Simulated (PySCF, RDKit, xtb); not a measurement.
# Which structure has the formula SiH4SeO?, part 4 of 4

Task: start from the formula SiH4SeO, draw up candidate structures, narrow them down in stages, and characterise the one that lies lowest at 298.15 K.

xtb, the unnamed code and PySCF; isolated molecules.

## (14) Electronic excitations (TD-B3LYP/def2-SVPD)

An in-house driver calls PySCF's response routines at TD-B3LYP/def2-SVPD; it has no typed input.

The program printed:

```text
coarse grid: 28816 points
cycle   1  E = -2768.2665492897  dE = -7.247e-01  |g| = 7.161e-01  |ddm| = 2.880e+00
cycle   2  E = -2768.0185231759  dE =  2.480e-01  |g| = 1.321e+00  |ddm| = 1.682e+00
cycle   3  E = -2768.3622672658  dE = -3.437e-01  |g| = 9.481e-02  |ddm| = 1.107e+00
cycle   4  E = -2768.3644055885  dE = -2.138e-03  |g| = 4.324e-02  |ddm| = 1.992e-01
cycle   5  E = -2768.3650083258  dE = -6.027e-04  |g| = 1.148e-02  |ddm| = 7.785e-02
cycle   6  E = -2768.3650234752  dE = -1.515e-05  |g| = 1.202e-03  |ddm| = 1.164e-02
cycle   7  E = -2768.3650238210  dE = -3.458e-07  |g| = 3.934e-04  |ddm| = 1.947e-03
final grid: 57696 points
cycle   8  E = -2768.3649889170  dE = -1.987e-08  |g| = 4.193e-04  |ddm| = 3.175e-03
cycle   9  E = -2768.3649888963  dE =  2.071e-08  |g| = 5.077e-04  |ddm| = 1.262e-03
cycle  10  E = -2768.3649889777  dE = -8.138e-08  |g| = 8.787e-05  |ddm| = 6.700e-04
cycle  11  E = -2768.3649889792  dE = -1.539e-09  |g| = 7.683e-06  |ddm| = 7.879e-05
cycle  12  E = -2768.3649889792  dE = -1.000e-11  |g| = 1.761e-06  |ddm| = 1.302e-05
converged SCF energy = -2768.3649889792

Static polarisability (au): isotropic 61.910, principal 54.814 57.174 73.743

Singlet excitations
state   eV       nm        f      main configurations
  1   5.3638    231.1   0.01187   H->L 0.81, H->L+1 0.16
  2   5.8156    213.2   0.04763   H->L+2 0.54, H->L+1 0.30, H->L 0.14
  3   6.0325    205.5   0.02998   H->L+1 0.50, H->L+2 0.42
  4   6.9384    178.7   0.02604   H-1->L 0.74, H->L+3 0.21
  5   6.9729    177.8   0.00995   H->L+3 0.66, H-1->L 0.18, H->L+4 0.13
  6   7.0741    175.3   0.02761   H->L+4 0.67, H-1->L+1 0.19
  7   7.1612    173.1   0.02364   H-1->L+1 0.68, H->L+4 0.15
  8   7.3168    169.5   0.05263   H->L+5 0.95

Triplet excitations (Tamm-Dancoff, eV): 4.9630 5.4555 5.6328
```

It took 6 s on 2 threads of Arm Neoverse V1, shared host; peak memory 0.41 GiB.

The roots found:

```
excited state  energy (eV)  strength
            1        5.364    0.0119
            2        5.816    0.0476
            3        6.032    0.0300
            4        6.938    0.0260
            5        6.973    0.0100
            6        7.074    0.0276
            7        7.161    0.0236
            8        7.317    0.0526
```

## (15) NMR shieldings (GIAO PBE0/pcSseg-1)

An in-house driver calls PySCF's response routines at GIAO PBE0/pcSseg-1; it has no typed input.

The program printed:

```text
coarse grid: 28816 points
cycle   1  E = -2767.8814560957  dE = -8.508e-01  |g| = 9.404e-01  |ddm| = 2.476e+00
cycle   2  E = -2767.7343591647  dE =  1.471e-01  |g| = 1.175e+00  |ddm| = 1.326e+00
cycle   3  E = -2767.9663669156  dE = -2.320e-01  |g| = 2.445e-01  |ddm| = 1.063e+00
cycle   4  E = -2767.9769381739  dE = -1.057e-02  |g| = 2.917e-02  |ddm| = 1.813e-01
cycle   5  E = -2767.9770694916  dE = -1.313e-04  |g| = 9.007e-03  |ddm| = 3.532e-02
cycle   6  E = -2767.9770948267  dE = -2.534e-05  |g| = 2.910e-03  |ddm| = 1.355e-02
cycle   7  E = -2767.9770963346  dE = -1.508e-06  |g| = 6.003e-04  |ddm| = 3.413e-03
final grid: 57696 points
cycle   8  E = -2767.9770865082  dE = -2.116e-08  |g| = 6.617e-04  |ddm| = 1.322e-03
cycle   9  E = -2767.9770864966  dE =  1.167e-08  |g| = 7.621e-04  |ddm| = 1.243e-03
cycle  10  E = -2767.9770865673  dE = -7.075e-08  |g| = 6.689e-05  |ddm| = 6.055e-04
cycle  11  E = -2767.9770865682  dE = -8.722e-10  |g| = 1.508e-05  |ddm| = 5.898e-05
converged SCF energy = -2767.9770865682

GIAO shielding tensors (ppm)
atom      isotropic    diamagn.    paramagn.     s11        s22        s33       span
  0 O      282.626     389.409    -106.782    242.974    283.206    321.698     78.724
  1 Se    2056.049    3002.811    -946.762   1777.144   2049.125   2341.878    564.734
  2 Si     360.246     877.153    -516.907    284.491    362.326    433.920    149.429
  3 H       25.731      26.334      -0.604     21.230     24.423     31.539     10.309
  4 H       25.766      28.253      -2.487     21.256     24.570     31.473     10.217
  5 H       30.265      30.176       0.089     22.580     26.541     41.674     19.094
  6 H       30.189      31.433      -1.244     21.242     25.037     44.288     23.046
```

It took 4.2 s on 2 threads of Arm Neoverse V1, shared host; peak memory 0.4 GiB.

Isotropic shieldings, averaged over atoms that the bond graph makes equivalent (absolute, not shifts; non-relativistic, which misses 10 ppm and more beside bromine and heavier atoms):

```
 atoms  shielding (ppm)
    O1            282.6
   Se2           2056.0
   Si3            360.2
H4, H5            25.75
    H6            30.26
    H7            30.19
```

## (16) The cation at the same geometry (PBE0/def2-TZVPD)

File run.py:

```python
from pyscf import gto, dft

molecule = gto.M(
    atom='''
O    1.868382  -0.800966  -0.123057
Se  -1.039552  -2.209963  -0.850370
Si   0.833614  -1.028361  -1.402118
H    1.427426  -1.852045  -2.496896
H    0.496907   0.339432  -1.870671
H    2.114396  -1.588311   0.372997
H   -1.523335  -1.172970   0.075297
''',
    spin=1,
    max_memory=3720,
    verbose=3,
    charge=1,
    basis='def2-tzvpd',
)

mf = dft.UKS(molecule, xc='pbe0')
mf = mf.density_fit(auxbasis='def2-universal-jkfit')
mf.max_cycle = 100
mf.grids.level = 3
mf.conv_tol = 1e-09
mf.kernel()
if not mf.converged:
    mf = mf.newton().run(mf.mo_coeff, mf.mo_occ)
for _ in range(3):
    mo, _, stable, _ = mf.stability(return_status=True)
    if stable:
        break
    mf.kernel(mf.make_rdm1(mo, mf.mo_occ))

e_final = mf.e_tot
print('E = %.10f Eh' % e_final)
```

Run with:

```bash
OMP_NUM_THREADS=2 python run.py
```

The program printed:

```text
WARN: HOMO -0.287007669281721 >= LUMO -0.287007669281721

converged SCF energy = -2767.95374570261  <S^2> = 0.7547071  2S+1 = 2.0047016
<class 'pyscf.df.df_jk.DFUKS'> wavefunction is stable in the internal stability analysis
E = -2767.9537457026 Eh
```

Run time: 4 min. Hardware: 2 threads of Arm Neoverse V1, shared host; peak memory 0.77 GiB.

## (17) The anion at the same geometry (PBE0/def2-TZVPD)

File job.py:

```python
from pyscf import gto, dft

mol = gto.Mole()
mol.atom = '''
O        1.868382      -0.800966      -0.123057
Se      -1.039552      -2.209963      -0.850370
Si       0.833614      -1.028361      -1.402118
H        1.427426      -1.852045      -2.496896
H        0.496907       0.339432      -1.870671
H        2.114396      -1.588311       0.372997
H       -1.523335      -1.172970       0.075297
'''
mol.spin = 1
mol.max_memory = 3720
mol.basis = 'def2-tzvpd'
mol.verbose = 3
mol.charge = -1
mol.build()

mf = dft.UKS(mol, xc='pbe0')
mf = mf.density_fit(auxbasis='def2-universal-jkfit')
mf.grids.level = 3
mf.max_cycle = 100
mf.conv_tol = 1e-09
mf.kernel()
if not mf.converged:
    mf = mf.newton().run(mf.mo_coeff, mf.mo_occ)
for _ in range(3):
    mo, _, stable, _ = mf.stability(return_status=True)
    if stable:
        break
    mf.kernel(mf.make_rdm1(mo, mf.mo_occ))

e_final = mf.e_tot
print('E = %.10f Eh' % e_final)
```

Run with:

```bash
OMP_NUM_THREADS=2 python job.py
```

The program printed:

```text
WARN: HOMO -0.0455660374624689 >= LUMO -0.0455660374624677

converged SCF energy = -2768.28297788059  <S^2> = 0.75019041  2S+1 = 2.0001904
<class 'pyscf.df.df_jk.DFUKS'> wavefunction is stable in the internal stability analysis
E = -2768.2829778806 Eh
```

Run time: 3.4 min. Hardware: 2 threads of Arm Neoverse V1, shared host; peak memory 0.77 GiB.

## (18) The triplet at the same geometry (PBE0/def2-TZVPD)

File mol.xyz:

```xyz
7
H4OSeSi
O      1.868382    -0.800966    -0.123057
Se    -1.039552    -2.209963    -0.850370
Si     0.833614    -1.028361    -1.402118
H      1.427426    -1.852045    -2.496896
H      0.496907     0.339432    -1.870671
H      2.114396    -1.588311     0.372997
H     -1.523335    -1.172970     0.075297
```

File input.py:

```python
from pyscf import gto, dft

mol = gto.M(
    atom='mol.xyz',
    charge=0,
    max_memory=3720,
    spin=2,
    basis='def2-tzvpd',
    verbose=3,
)

mf = dft.UKS(mol)
mf.xc = 'pbe0'
mf = mf.density_fit(auxbasis='def2-universal-jkfit')
mf.max_cycle = 100
mf.grids.level = 3
mf.conv_tol = 1e-09
mf.kernel()
if not mf.converged:
    mf = mf.newton().run(mf.mo_coeff, mf.mo_occ)
for _ in range(3):
    mo, _, stable, _ = mf.stability(return_status=True)
    if stable:
        break
    mf.kernel(mf.make_rdm1(mo, mf.mo_occ))

e_final = mf.e_tot
print(f'total energy: {e_final:.8f} hartree')
```

Run with:

```bash
OMP_NUM_THREADS=2 python input.py
```

The program printed:

```text
WARN: HOMO -0.0455660374624689 >= LUMO -0.287007669281728

WARN: HOMO -0.113805222011454 >= LUMO -0.121039641161976

WARN: HOMO -0.074676163509077 >= LUMO -0.230848541262233

WARN: HOMO -0.078848142908913 >= LUMO -0.261292087321697

WARN: HOMO -0.0726733417448389 >= LUMO -0.225952203681857

WARN: HOMO -0.0828267277955167 >= LUMO -0.216344544354968

WARN: HOMO -0.0882445590304712 >= LUMO -0.206515849390826

WARN: HOMO -0.0911833350867539 >= LUMO -0.204349500659433

WARN: HOMO -0.0922084200610485 >= LUMO -0.204274905088397

WARN: HOMO -0.0931211595828429 >= LUMO -0.204874414513284

WARN: HOMO -0.0932908332289983 >= LUMO -0.205261676032499

WARN: HOMO -0.0938477560582385 >= LUMO -0.20588973213561

WARN: HOMO -0.0938462651859524 >= LUMO -0.205947179387337

WARN: HOMO -0.0938725156451241 >= LUMO -0.206010193899786

WARN: HOMO -0.0939207443247128 >= LUMO -0.206033714162665

WARN: HOMO -0.0938987594391349 >= LUMO -0.206018529767249

WARN: HOMO -0.0938983817307317 >= LUMO -0.206018968898057

WARN: HOMO -0.0938974405912916 >= LUMO -0.206014210116528

WARN: HOMO -0.0938978851384462 >= LUMO -0.206014656434803

WARN: HOMO -0.0938979965789812 >= LUMO -0.206015022666413

converged SCF energy = -2768.11665038876  <S^2> = 2.0061467  2S+1 = 3.004095
<class 'pyscf.df.df_jk.DFUKS'> wavefunction is stable in the internal stability analysis
total energy: -2768.11665039 hartree
```

Run time: 3.7 min. Hardware: 2 threads of Arm Neoverse V1, shared host; peak memory 0.77 GiB.

## (19) Stability of the closed-shell solution (PBE0/def2-SVP)

File job.py:

```python
# O[SiH2][SeH]
from pyscf import gto, dft

molecule = gto.M(
    atom='''
O        1.868382      -0.800966      -0.123057
Se      -1.039552      -2.209963      -0.850370
Si       0.833614      -1.028361      -1.402118
H        1.427426      -1.852045      -2.496896
H        0.496907       0.339432      -1.870671
H        2.114396      -1.588311       0.372997
H       -1.523335      -1.172970       0.075297
''',
    charge=0,
    verbose=3,
    spin=0,
    max_memory=3720,
    basis='def2-svp',
)

calc0 = dft.RKS(molecule)
calc0.xc = 'pbe0'
calc0 = calc0.density_fit(auxbasis='def2-universal-jkfit')
calc0.max_cycle = 100
calc0.grids.level = 3
calc0.kernel()
if not calc0.converged:
    calc0 = calc0.newton().run(calc0.mo_coeff, calc0.mo_occ)

etot = calc0.e_tot
print('E = %.10f Eh' % etot)
mo_i, mo_e, stable_i, stable_e = calc0.stability(internal=True, external=True, return_status=True)
print('stable: internal', stable_i, 'external', stable_e)
```

Run with:

```bash
OMP_NUM_THREADS=2 python job.py
```

The program printed:

```text
converged SCF energy = -2767.80320828285
E = -2767.8032082828 Eh
<class 'pyscf.df.df_jk.DFRKS'> wavefunction is stable in the internal stability analysis
<class 'pyscf.df.df_jk.DFRKS'> wavefunction is stable in the real -> complex stability analysis
<class 'pyscf.df.df_jk.DFRKS'> wavefunction is stable in the RHF/RKS -> UHF/UKS stability analysis
stable: internal True external True
```

Wall time 45 s (2 threads of Arm Neoverse V1, shared host); peak memory 0.47 GiB.

## (20) Results

This closing draws on all 4 parts.

| quantity | value |
| --- | --- |
| lowest structure found | O[SiH2][SeH], singlet |
| next finalist | O[SiH2][SeH], singlet, 0.6 kcal/mol higher in G |
| share at equilibrium, among the finalists | 74.3 % |
| funnel | 18 starts, 15 minima at GFN2-xTB from these starts (17 with those found later), 7 screening runs, 3 relaxed, 3 ranked |
| lowest excitation (TD-B3LYP/def2-SVPD) | 5.36 eV (f = 0.012) |
| strongest of the states computed, same level | 7.32 eV (f = 0.053) |
| lowest triplet excitation, same level, Tamm-Dancoff | 4.96 eV |

In words: The lowest structure found is `O[SiH2][SeH]`. The next finalist is drawn with the same bonds. At 0.6 kcal/mol the two aren't resolved. GFN2-xTB, HF/STO-3G, r2SCAN-D4/def2-SVP, PBE0-D4/def2-SVP, HF/def2-SVP and MP2/def2-SVP already put its bonding pattern lowest among the structures in one piece. Lowest found is not proven lowest: the search is finite, and each finalist counts with one conformer. Patterns outside the rules of the enumeration were met only by chance.
